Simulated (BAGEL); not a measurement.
**A workflow on GeSiH3ClO (SMILES Cl[SiH]1[O][GeH2]1)**

Wanted: the energy (HF/6-31G*), then a single-point energy (NEVPT2(2,2)/6-31G*) of GeSiH3ClO. 

The calculation is run with BAGEL 1.2.2.

2 further runs of the same task are left out: 2 set aside as unsound or not needed.

### 1 The structure to begin with

The species is GeSiH3ClO (7 atoms), meant as a singlet with charge 0. As SMILES, `Cl[SiH]1[O][GeH2]1`. The Cl1–Si2 distance was set to 3.874 Å, away from the relaxed value. At this shape a bond of the SMILES string is far longer than usual.

Bond lengths: Si2–O3 1.633 Å, Si2–Ge4 2.255 Å, O3–Ge4 1.905 Å, Si2–H5 1.478 Å, Ge4–H6 1.535 Å, Ge4–H7 1.534 Å. Angles: Si2–O3–Ge4 78.8°, O3–Si2–Ge4 56.0°, Si2–Ge4–O3 45.3°, O3–Si2–H5 118.0°, Ge4–Si2–H5 126.8°, Si2–Ge4–H6 124.6°, Si2–Ge4–H7 122.6°, O3–Ge4–H6 108.7°, O3–Ge4–H7 108.5°, H6–Ge4–H7 111.7°.

### 2 The energy at HF/6-31G(d) (density fitting with svp-jkfit, spherical functions) (run 1)

File input.json:

```json
{ "bagel": [

{
  "title": "molecule",
  "basis": "6-31gs.json",
  "df_basis": "svp-jkfit",
  "angstrom": "true",
  "geometry": [
    { "atom": "Cl", "xyz": [       2.041089,      -3.794327,       1.337443 ] },
    { "atom": "Si", "xyz": [      -0.269300,      -1.038200,      -0.101800 ] },
    { "atom": "O", "xyz": [       0.399800,       0.013200,      -1.157400 ] },
    { "atom": "Ge", "xyz": [       0.044800,       1.152900,       0.326900 ] },
    { "atom": "H", "xyz": [      -1.538000,      -1.691900,      -0.484400 ] },
    { "atom": "H", "xyz": [      -0.900200,       2.274100,      -0.128200 ] },
    { "atom": "H", "xyz": [       1.377500,       1.710600,       0.843500 ] }
  ]
},

{ "title": "hf" },

{ "title": "print", "file": "orbitals.molden", "orbitals": "true" }

]}
```

The basis set 6-31G* is read from a file made from the Basis Set Exchange's data (not shown).

Started as:

```sh
$ BAGEL_NUM_THREADS=1 BAGEL input.json > input.out
```

The program printed:

```text
* using 1 threads per process

  ===============================================================
  ===============================================================

  *** Geometry ***

  { "atom" : "Cl", "xyz" : [      3.857099,     -7.170239,      2.527401 ] },
  { "atom" : "Si", "xyz" : [     -0.508903,     -1.961914,     -0.192374 ] },
  { "atom" : "O", "xyz" : [      0.755513,      0.024944,     -2.187169 ] },
  { "atom" : "Ge", "xyz" : [      0.084660,      2.178665,      0.617751 ] },
  { "atom" : "H", "xyz" : [     -2.906399,     -3.197228,     -0.915383 ] },
  { "atom" : "H", "xyz" : [     -1.701131,      4.297426,     -0.242263 ] },
  { "atom" : "H", "xyz" : [      2.603098,      3.232566,      1.593984 ] },

  Number of auxiliary basis functions:      653

  Since a DF basis is specified, we compute 2- and 3-index integrals:
    o Being stored without compression. Storage requirement is 0.040 GB

  Number of basis functions:       88
  Number of electrons      :       74

    * METHOD: MOLECULE                             0.50

  *** RHF ***

  === Nuclear Repulsion ===
   359.4705511324

      * DIIS with orbital gradients will be used.

  === RHF iteration (6-31gs.json) ===
      0      -2899.62327503          0.02009380           0.18
      1      -2899.70332541          0.02097078           0.15
      2      -2899.94820459          0.00141216           0.14
      3      -2899.95090838          0.00051058           0.14
      4      -2899.95143704          0.00017777           0.14
      5      -2899.95150483          0.00005550           0.14
      6      -2899.95151608          0.00002427           0.14
      7      -2899.95151841          0.00000965           0.14
      8      -2899.95151874          0.00000516           0.19
      9      -2899.95151882          0.00000301           0.17
     10      -2899.95151885          0.00000138           0.14
     11      -2899.95151886          0.00000080           0.14
     12      -2899.95151886          0.00000040           0.14
     13      -2899.95151886          0.00000021           0.14
     14      -2899.95151886          0.00000012           0.13
     15      -2899.95151886          0.00000007           0.14
     16      -2899.95151886          0.00000003           0.14
     17      -2899.95151886          0.00000001           0.14
     18      -2899.95151886          0.00000001           0.15
    * SCF iteration converged.

    * Permanent dipole moment:
           (    3.054420,    -4.224390,     0.735387) a.u.

    * METHOD: HF                                   3.15

    * METHOD: PRINT                                0.03

  ===============================================================
```

Run time: 4.2 s. Hardware: 1 thread of AMD EPYC 7R43 (Zen 3), shared host; peak memory 0.18 GiB.

### 3 A single-point energy at NEVPT2(2,2)/6-31G(d) (density fitting with svp-jkfit, spherical functions) (run 2)

File input.json:

```json
{ "bagel": [

{
  "title": "molecule",
  "basis": "6-31gs.json",
  "df_basis": "svp-jkfit",
  "angstrom": "true",
  "geometry": [
    { "atom": "Cl", "xyz": [    2.041089,   -3.794327,    1.337443 ] },
    { "atom": "Si", "xyz": [   -0.269300,   -1.038200,   -0.101800 ] },
    { "atom": "O", "xyz": [    0.399800,    0.013200,   -1.157400 ] },
    { "atom": "Ge", "xyz": [    0.044800,    1.152900,    0.326900 ] },
    { "atom": "H", "xyz": [   -1.538000,   -1.691900,   -0.484400 ] },
    { "atom": "H", "xyz": [   -0.900200,    2.274100,   -0.128200 ] },
    { "atom": "H", "xyz": [    1.377500,    1.710600,    0.843500 ] }
  ]
},
{ "title": "hf" },
{ "title": "nevpt2", "nstate": 1, "nact": 2, "nclosed": 36, "active": [37, 38], "maxiter": 200, "natocc": "true", "ncore": 20 },
{ "title": "print", "file": "orbitals.molden", "orbitals": "true" }

]}
```

The basis set 6-31G* is read from a file made from the Basis Set Exchange's data (not shown).

Started as:

```sh
$ BAGEL_NUM_THREADS=1 BAGEL input.json > input.out
```

The program printed:

```text
* using 1 threads per process

  ===============================================================
  ===============================================================

  *** Geometry ***

  { "atom" : "Cl", "xyz" : [      3.857099,     -7.170239,      2.527401 ] },
  { "atom" : "Si", "xyz" : [     -0.508903,     -1.961914,     -0.192374 ] },
  { "atom" : "O", "xyz" : [      0.755513,      0.024944,     -2.187169 ] },
  { "atom" : "Ge", "xyz" : [      0.084660,      2.178665,      0.617751 ] },
  { "atom" : "H", "xyz" : [     -2.906399,     -3.197228,     -0.915383 ] },
  { "atom" : "H", "xyz" : [     -1.701131,      4.297426,     -0.242263 ] },
  { "atom" : "H", "xyz" : [      2.603098,      3.232566,      1.593984 ] },

  Number of auxiliary basis functions:      653

[... 21 lines left out ...]
    * SCF iteration converged.
[... 1 line left out ...]
    * Permanent dipole moment:
[... 22 lines left out ...]
      0  0     -2899.96631529     5.69e-03      0.03

      1  0     -2899.98691324     1.93e-03      0.73
[... 29 lines of this table left out ...]
     16  0     -2899.99661573     4.82e-09      0.71

    * Second-order optimization converged. *

     guess   0:   closed 1.                   open ..

  === FCI iteration ===

      0  0     -2899.91204776     8.27e-02      0.00
      1  0     -2899.97787685     2.68e-02      0.00
      2  0 *   -2899.99661573     7.21e-16      0.00

     * ci vector, state   0, <S^2> = 0.0000
       2.    -0.8665606653
       .2     0.4990717517

  === DF-NEVPT2 calculation ===

    * 3-index integral transformation done
    * assembly done

      NEVPT2 correlation energy:   -0.6113237743      0.20

          (+0)     -0.5286835024
          (+0)'    -0.0146303715
          (+1)     -0.0248036504
          (+1)'    -0.0000000000
          (+2)     -0.0004475674
          (-1)     -0.0420412499
          (-1)'     0.0000000000
          (-2)     -0.0007174327

      NEVPT2 total energy:       -2900.6079395076

    * METHOD: NEVPT2                              13.83

    * METHOD: PRINT                                0.03

  ===============================================================
```

It took 18 s on 1 thread of AMD EPYC 7R43 (Zen 3), shared host; peak memory 0.19 GiB.

### 4 Outcome

| quantity | value |
| --- | --- |
| run 1, HF/6-31G*: total energy | -2899.95152 Eh |
| run 1, HF/6-31G*: dipole moment | 13.38 D |
| run 1, HF/6-31G*: HOMO energy | -8.51 eV |
| run 1, HF/6-31G*: LUMO energy | -2.43 eV |
| run 1, HF/6-31G*: HOMO–LUMO gap | 6.08 eV |
| run 2, NEVPT2(2,2)/6-31G*: total energy | -2900.60794 Eh |

**Reading.** One bond (run 1, HF/6-31G*) is far stretched, which a spin-restricted single reference describes badly; a broken-symmetry solution may lie lower.
